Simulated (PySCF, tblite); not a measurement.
# C₃H₁₁BO, a complex of two parts: infrared bands, NMR shifts and interaction energy, part 3 of 3

tblite 0.8.0 and PySCF 2.14.0. Atoms count from 0, parts from 1. The steps go on from the part before.

## 8. Interaction energy: minimum 2 of the search, PBE0-D3(BJ)/def2-SVPD

The job: settings as JSON, then the geometry in Å.

```
{"job": {"kind": "inter", "xc": "PBE0", "basis": "def2-SVPD", "disp": "d3bj"}, "charge": 0, "multiplicity": 1, "parts": [{"atoms": "0-12", "charge": 0, "multiplicity": 1}, {"atoms": "13-15", "charge": 0, "multiplicity": 1}]}
C      0.036048    -1.548227    -0.439916
B     -0.092570    -0.018043    -0.070378
C      1.043141     0.669775     0.779407
C     -1.338574     0.834282    -0.535028
H      0.448227    -2.142569     0.373972
H     -0.892160    -2.014512    -0.764933
H      0.740985    -1.649799    -1.266194
H      1.130539     1.740022     0.607849
H      0.807434     0.548476     1.837884
H      2.023226     0.221296     0.633414
H     -1.765316     1.409045     0.286485
H     -2.138718     0.254815    -0.991105
H     -1.020025     1.575032    -1.268699
O     -1.795217    -1.036714     2.505471
H     -2.264518    -1.826021     2.229038
H     -1.458875    -0.619772     1.707851
```

Level: PBE0-D3(BJ)/def2-SVPD interaction energy, counterpoise and uncorrected, gas phase.

Log:

```text
part 1, own basis, geometry of the cluster
coarse grid: 9928 points
cycle   1  E = -144.2308406492  dE =  4.143e-02  |g| = 4.839e-01  |ddm| = 4.413e+00
cycle   2  E = -144.2217332587  dE =  9.107e-03  |g| = 5.178e-01  |ddm| = 1.156e+00
cycle   3  E = -144.2949902724  dE = -7.326e-02  |g| = 1.583e-02  |ddm| = 5.640e-01
cycle   4  E = -144.2950377442  dE = -4.747e-05  |g| = 1.102e-02  |ddm| = 3.828e-02
cycle   5  E = -144.2950737836  dE = -3.604e-05  |g| = 3.816e-04  |ddm| = 1.669e-02
cycle   6  E = -144.2950738321  dE = -4.843e-08  |g| = 1.222e-04  |ddm| = 1.257e-03
final grid: 93184 points
cycle   7  E = -144.3151116415  dE = -2.567e-05  |g| = 7.623e-03  |ddm| = 7.204e-02
cycle   8  E = -144.3151092280  dE =  2.414e-06  |g| = 8.193e-03  |ddm| = 1.810e-02
cycle   9  E = -144.3151269101  dE = -1.768e-05  |g| = 1.537e-04  |ddm| = 8.875e-03
cycle  10  E = -144.3151269156  dE = -5.494e-09  |g| = 8.133e-05  |ddm| = 3.688e-04
cycle  11  E = -144.3151269176  dE = -1.974e-09  |g| = 5.759e-06  |ddm| = 1.297e-04
cycle  12  E = -144.3151269176  dE = -1.035e-11  |g| = 1.469e-06  |ddm| = 1.299e-05
converged SCF energy = -144.3151269176

part 2, own basis, geometry of the cluster
coarse grid: 2328 points
cycle   1  E = -76.2115964115  dE = -1.723e-02  |g| = 6.007e-01  |ddm| = 1.366e+00
cycle   2  E = -76.1148230598  dE =  9.677e-02  |g| = 9.307e-01  |ddm| = 8.567e-01
cycle   3  E = -76.2807906184  dE = -1.660e-01  |g| = 2.879e-02  |ddm| = 5.145e-01
cycle   4  E = -76.2809535829  dE = -1.630e-04  |g| = 4.262e-03  |ddm| = 1.910e-02
cycle   5  E = -76.2809566508  dE = -3.068e-06  |g| = 5.716e-04  |ddm| = 2.391e-03
final grid: 21952 points
cycle   6  E = -76.2956179059  dE = -7.378e-06  |g| = 3.370e-03  |ddm| = 1.156e-02
cycle   7  E = -76.2956155903  dE =  2.316e-06  |g| = 4.895e-03  |ddm| = 4.657e-03
cycle   8  E = -76.2956199661  dE = -4.376e-06  |g| = 6.527e-05  |ddm| = 2.711e-03
cycle   9  E = -76.2956199671  dE = -1.071e-09  |g| = 1.387e-05  |ddm| = 6.326e-05
cycle  10  E = -76.2956199672  dE = -4.464e-11  |g| = 2.043e-06  |ddm| = 1.220e-05
converged SCF energy = -76.2956199672

part 1, own basis, relaxed alone: E = -144.3153245940 (as before)

part 2, own basis, relaxed alone: E = -76.2955852857 (as before)

cluster
final grid: 115136 points
cycle   1  E = -220.6097805732  dE = -3.124e-03  |g| = 3.983e-02  |ddm| = 1.325e+00
cycle   2  E = -220.6097268595  dE =  5.371e-05  |g| = 4.474e-02  |ddm| = 1.304e-01
cycle   3  E = -220.6102066182  dE = -4.798e-04  |g| = 6.504e-03  |ddm| = 5.491e-02
cycle   4  E = -220.6102150411  dE = -8.423e-06  |g| = 9.937e-04  |ddm| = 7.803e-03
cycle   5  E = -220.6102152750  dE = -2.339e-07  |g| = 3.601e-04  |ddm| = 2.511e-03
cycle   6  E = -220.6102153107  dE = -3.572e-08  |g| = 6.464e-05  |ddm| = 6.991e-04
cycle   7  E = -220.6102153119  dE = -1.172e-09  |g| = 1.503e-05  |ddm| = 1.195e-04
cycle   8  E = -220.6102153119  dE = -6.241e-11  |g| = 3.486e-06  |ddm| = 2.771e-05
converged SCF energy = -220.6102153119

part 1 in the basis of the cluster
final grid: 115136 points
cycle   1  E = -144.3156055153  dE = -4.719e-04  |g| = 1.288e-03  |ddm| = 1.017e+00
cycle   2  E = -144.3156061938  dE = -6.784e-07  |g| = 3.283e-04  |ddm| = 4.051e-02
cycle   3  E = -144.3156062069  dE = -1.318e-08  |g| = 2.559e-04  |ddm| = 2.030e-03
cycle   4  E = -144.3156062255  dE = -1.853e-08  |g| = 2.660e-05  |ddm| = 4.302e-04
cycle   5  E = -144.3156062257  dE = -2.009e-10  |g| = 4.678e-06  |ddm| = 5.123e-05
converged SCF energy = -144.3156062257

part 2 in the basis of the cluster
final grid: 115136 points
cycle   1  E = -76.2962938279  dE = -6.745e-04  |g| = 1.424e-03  |ddm| = 6.813e-01
cycle   2  E = -76.2962947203  dE = -8.924e-07  |g| = 2.011e-04  |ddm| = 2.528e-02
cycle   3  E = -76.2962947167  dE =  3.598e-09  |g| = 2.778e-04  |ddm| = 1.378e-03
cycle   4  E = -76.2962947306  dE = -1.394e-08  |g| = 9.439e-06  |ddm| = 1.857e-04
cycle   5  E = -76.2962947306  dE = -1.958e-11  |g| = 1.937e-06  |ddm| = 2.044e-05
converged SCF energy = -76.2962947306

Interaction energy (kcal/mol)
  counterpoise       -0.193
  uncorrected        -0.913
  dispersion part    -1.251
  deformation         0.107
  binding            -0.086

Decomposition of the uncorrected value (kcal/mol)
  electrostatic       0.045
  Pauli               2.526
  orbital            -2.233
  dispersion         -1.251

Charge of each part in the cluster: 0.005 -0.005
```

It took 24 s on 1 thread of Arm Neoverse V1, shared host; peak memory 0.6 GiB.

Counterpoise interaction energy: -0.19 kcal/mol.

## 9. NMR shieldings: minimum 2 of the search, PBE0/pcSseg-1

The job, as its differences from that of step 8:

```diff
@@ -1,2 +1,2 @@
-{"job": {"kind": "inter", "xc": "PBE0", "basis": "def2-SVPD", "disp": "d3bj"}, "charge": 0, "multiplicity": 1, "parts": [{"atoms": "0-12", "charge": 0, "multiplicity": 1}, {"atoms": "13-15", "charge": 0, "multiplicity": 1}]}
+{"job": {"kind": "nmr", "xc": "PBE0", "basis": "pcSseg-1", "pop": false}, "charge": 0, "multiplicity": 1, "parts": [{"atoms": "0-12", "charge": 0, "multiplicity": 1}, {"atoms": "13-15", "charge": 0, "multiplicity": 1}]}
 C      0.036048    -1.548227    -0.439916
```

Method: GIAO PBE0/pcSseg-1 NMR shielding, non-relativistic, gas phase.

Log:

```text
coarse grid: 12256 points
cycle   1  E = -220.5561069338  dE =  9.735e-02  |g| = 8.036e-01  |ddm| = 3.172e+00
cycle   2  E = -220.4937909268  dE =  6.232e-02  |g| = 1.002e+00  |ddm| = 1.470e+00
cycle   3  E = -220.6896413873  dE = -1.959e-01  |g| = 7.944e-02  |ddm| = 8.979e-01
cycle   4  E = -220.6907563607  dE = -1.115e-03  |g| = 2.588e-02  |ddm| = 7.429e-02
cycle   5  E = -220.6909065846  dE = -1.502e-04  |g| = 2.896e-03  |ddm| = 2.283e-02
cycle   6  E = -220.6909082586  dE = -1.674e-06  |g| = 7.756e-04  |ddm| = 3.139e-03
final grid: 115136 points
cycle   7  E = -220.7263467028  dE = -3.312e-05  |g| = 8.585e-03  |ddm| = 2.450e-02
cycle   8  E = -220.7263418096  dE =  4.893e-06  |g| = 9.794e-03  |ddm| = 1.439e-02
cycle   9  E = -220.7263647202  dE = -2.291e-05  |g| = 6.787e-04  |ddm| = 8.119e-03
cycle  10  E = -220.7263647977  dE = -7.745e-08  |g| = 9.976e-05  |ddm| = 5.248e-04
cycle  11  E = -220.7263647996  dE = -1.869e-09  |g| = 1.533e-05  |ddm| = 1.055e-04
cycle  12  E = -220.7263647996  dE = -6.406e-11  |g| = 4.244e-06  |ddm| = 2.368e-05
converged SCF energy = -220.7263647996

GIAO shielding tensors (ppm)
atom      isotropic    diamagn.    paramagn.     s11        s22        s33       span
  0 C      167.825     253.447     -85.623    147.869    170.750    184.854     36.985
  1 B        7.584     189.095    -181.510    -52.082    -48.884    123.719    175.801
  2 C      170.538     253.466     -82.928    148.288    174.643    188.685     40.397
  3 C      168.513     253.111     -84.599    147.729    172.101    185.708     37.979
  4 H       30.437      31.831      -1.394     28.021     28.923     34.367      6.346
  5 H       30.655      32.220      -1.565     27.877     29.369     34.720      6.842
  6 H       30.846      30.920      -0.075     26.938     28.936     36.663      9.726
  7 H       30.653      31.655      -1.002     26.821     29.698     35.439      8.618
  8 H       30.953      30.802       0.151     28.240     28.478     36.140      7.900
  9 H       30.609      31.744      -1.135     26.787     29.668     35.373      8.586
 10 H       30.481      30.809      -0.328     28.065     28.799     34.580      6.515
 11 H       30.555      31.667      -1.112     27.402     29.402     34.861      7.459
 12 H       30.721      30.732      -0.012     26.738     28.965     36.459      9.721
 13 O      311.929     385.391     -73.463    286.389    297.203    352.194     65.806
 14 H       30.749      31.444      -0.695     23.169     26.461     42.617     19.448
 15 H       32.377      34.421      -2.044     23.369     25.276     48.486     25.116

== part 1 alone, relaxed ==
coarse grid: 9928 points
cycle   1  E = -144.3058889714  dE =  7.838e-02  |g| = 5.023e-01  |ddm| = 2.866e+00
cycle   2  E = -144.2971128395  dE =  8.776e-03  |g| = 5.351e-01  |ddm| = 8.771e-01
cycle   3  E = -144.3733092570  dE = -7.620e-02  |g| = 1.217e-02  |ddm| = 4.734e-01
cycle   4  E = -144.3733368463  dE = -2.759e-05  |g| = 8.748e-03  |ddm| = 2.297e-02
cycle   5  E = -144.3733587341  dE = -2.189e-05  |g| = 3.566e-04  |ddm| = 8.651e-03
cycle   6  E = -144.3733587747  dE = -4.059e-08  |g| = 1.034e-04  |ddm| = 4.986e-04
final grid: 93184 points
cycle   7  E = -144.3931350067  dE = -2.619e-05  |g| = 7.772e-03  |ddm| = 1.904e-02
cycle   8  E = -144.3931325402  dE =  2.466e-06  |g| = 8.378e-03  |ddm| = 1.239e-02
cycle   9  E = -144.3931504792  dE = -1.794e-05  |g| = 9.150e-05  |ddm| = 6.612e-03
cycle  10  E = -144.3931504806  dE = -1.335e-09  |g| = 6.512e-05  |ddm| = 1.590e-04
cycle  11  E = -144.3931504818  dE = -1.219e-09  |g| = 4.417e-06  |ddm| = 6.841e-05
cycle  12  E = -144.3931504818  dE = -6.537e-12  |g| = 1.096e-06  |ddm| = 6.234e-06
converged SCF energy = -144.3931504818

GIAO shielding tensors (ppm)
atom      isotropic    diamagn.    paramagn.     s11        s22        s33       span
  0 C      170.491     252.581     -82.090    151.901    172.329    187.243     35.342
  1 B       10.142     187.217    -177.075    -46.495    -44.750    121.670    168.165
  2 C      171.027     252.554     -81.527    151.595    174.136    187.351     35.756
  3 C      170.380     252.513     -82.133    151.793    172.062    187.285     35.492
  4 H       30.717      31.275      -0.558     26.994     29.886     35.270      8.275
  5 H       30.689      31.076      -0.388     26.976     29.676     35.415      8.439
  6 H       31.095      30.377       0.718     27.450     29.353     36.483      9.033
  7 H       30.723      31.341      -0.618     26.954     29.813     35.402      8.448
  8 H       31.089      30.510       0.578     27.436     29.370     36.460      9.024
  9 H       30.691      30.907      -0.216     26.966     29.706     35.399      8.433
 10 H       30.978      30.427       0.551     27.444     29.300     36.188      8.744
 11 H       30.668      31.290      -0.621     26.980     29.839     35.187      8.207
 12 H       30.713      30.922      -0.209     26.850     29.596     35.693      8.843

== part 2 alone, relaxed ==
coarse grid: 2328 points
cycle   1  E = -76.2434218217  dE = -2.793e-03  |g| = 6.485e-01  |ddm| = 1.204e+00
cycle   2  E = -76.1930740456  dE =  5.035e-02  |g| = 8.513e-01  |ddm| = 7.416e-01
cycle   3  E = -76.3169836500  dE = -1.239e-01  |g| = 2.341e-02  |ddm| = 4.312e-01
cycle   4  E = -76.3170731839  dE = -8.953e-05  |g| = 2.852e-03  |ddm| = 1.038e-02
cycle   5  E = -76.3170743421  dE = -1.158e-06  |g| = 3.159e-04  |ddm| = 1.258e-03
final grid: 21952 points
cycle   6  E = -76.3318735151  dE = -7.151e-06  |g| = 2.965e-03  |ddm| = 6.092e-03
cycle   7  E = -76.3318725812  dE =  9.339e-07  |g| = 3.764e-03  |ddm| = 3.074e-03
cycle   8  E = -76.3318748481  dE = -2.267e-06  |g| = 9.242e-05  |ddm| = 1.756e-03
cycle   9  E = -76.3318748496  dE = -1.554e-09  |g| = 5.285e-06  |ddm| = 5.410e-05
cycle  10  E = -76.3318748496  dE = -5.841e-12  |g| = 7.203e-07  |ddm| = 3.895e-06
converged SCF energy = -76.3318748496

GIAO shielding tensors (ppm)
atom      isotropic    diamagn.    paramagn.     s11        s22        s33       span
  0 O      336.104     384.128     -48.024    311.433    340.244    356.634     45.201
  1 H       30.862      30.795       0.067     23.647     25.080     43.859     20.212
  2 H       30.861      30.794       0.067     23.647     25.079     43.858     20.212
```

It took 16 s on 1 thread of Arm Neoverse V1, shared host; peak memory 0.7 GiB.

In short: δ C0 19.1, C3 18.4, C2 16.4, B1 92.5, H4 1.28, H10 1.24 ppm.

## 10. Side by side

Energies in kcal/mol, with wall time:

| run | counterpoise | BSSE | electrostatic | Pauli | orbital | dispersion | time |
| --- | --- | --- | --- | --- | --- | --- | --- |
| PBE0-D3(BJ)/def2-SVPD | -1.29 | 0.78 | -2.01 | 3.80 | -2.42 | -1.44 | 34 s |
| TPSS-D3(BJ)/6-31G* | -1.29 | 3.25 | -0.82 | 3.38 | -5.09 | -2.01 | 25 s |
| minimum 2 of the search, PBE0-D3(BJ)/def2-SVPD | -0.19 | 0.72 | 0.04 | 2.53 | -2.23 | -1.25 | 24 s |

## 11. What came out

What follows sums up all 3 parts.

```
                                                   quantity                                                                 value
                                  binding energy (GFN2-xTB)                                                        -3.30 kcal/mol
                  strongest single infrared mode (GFN2-xTB)                                                              233 cm⁻¹
                     13C shifts against TMS (PBE0/pcSseg-1)                                                  17.0, 16.5, 16.5 ppm
                      1H shifts against TMS (PBE0/pcSseg-1)  1.13, 1.06, 1.05, 1.04, 1.03, 1.01, 0.99, 0.80, 0.77, 0.34, 0.14 ppm
                11B shifts against BF3·OEt2 (PBE0/pcSseg-1)                                                              89.2 ppm
                     17O shifts against H2O (PBE0/pcSseg-1)                                                              25.6 ppm
                            largest proton shift on binding                                                        H15, -0.72 ppm
   interaction energy, counterpoise (PBE0-D3(BJ)/def2-SVPD)                                                        -1.29 kcal/mol
                                        superposition error                                                         0.78 kcal/mol
                          binding energy (with deformation)                                                        -1.30 kcal/mol
            ΔG of binding, 298 K, 1 atm (xTB thermal terms)                                                         +8.1 kcal/mol
range of the interaction energy over the runs of this table                                               -1.29 to -0.19 kcal/mol
```

What this shows: In the structure that the search hands on, at its xTB geometry, the leading contact, judged by the atoms' radii, is B1···H15 (inside the van der Waals sum, 2.59 Å). No mode is imaginary at GFN2-xTB; the softest lies at 57 cm⁻¹. At PBE0/pcSseg-1: Shielding is most anisotropic at B1 (span 172 ppm, paramagnetic term -179 ppm). On binding (GIAO PBE0/pcSseg-1 NMR shielding, non-relativistic, gas phase), H15 moves most among the protons, 0.72 ppm upfield. Of the attraction, orbital 41 %, electrostatic 34 %, dispersion 25 %; Pauli repulsion takes back 3.80 kcal/mol. The terms sum to the uncorrected energy, so the orbital term holds the superposition error. The superposition error is 60 % of the corrected value, which is itself small. With harmonic xTB thermal terms the free energy of binding in the gas phase is about +8.1 kcal/mol; soft modes make that rough. The geometry is that of tight binding, not a minimum at this level, so the binding values are rough. A part with a negative deformation was relaxed at another level. The interaction energy runs from -1.29 (PBE0-D3(BJ)/def2-SVPD) to -0.19 kcal/mol (minimum 2 of the search, PBE0-D3(BJ)/def2-SVPD).
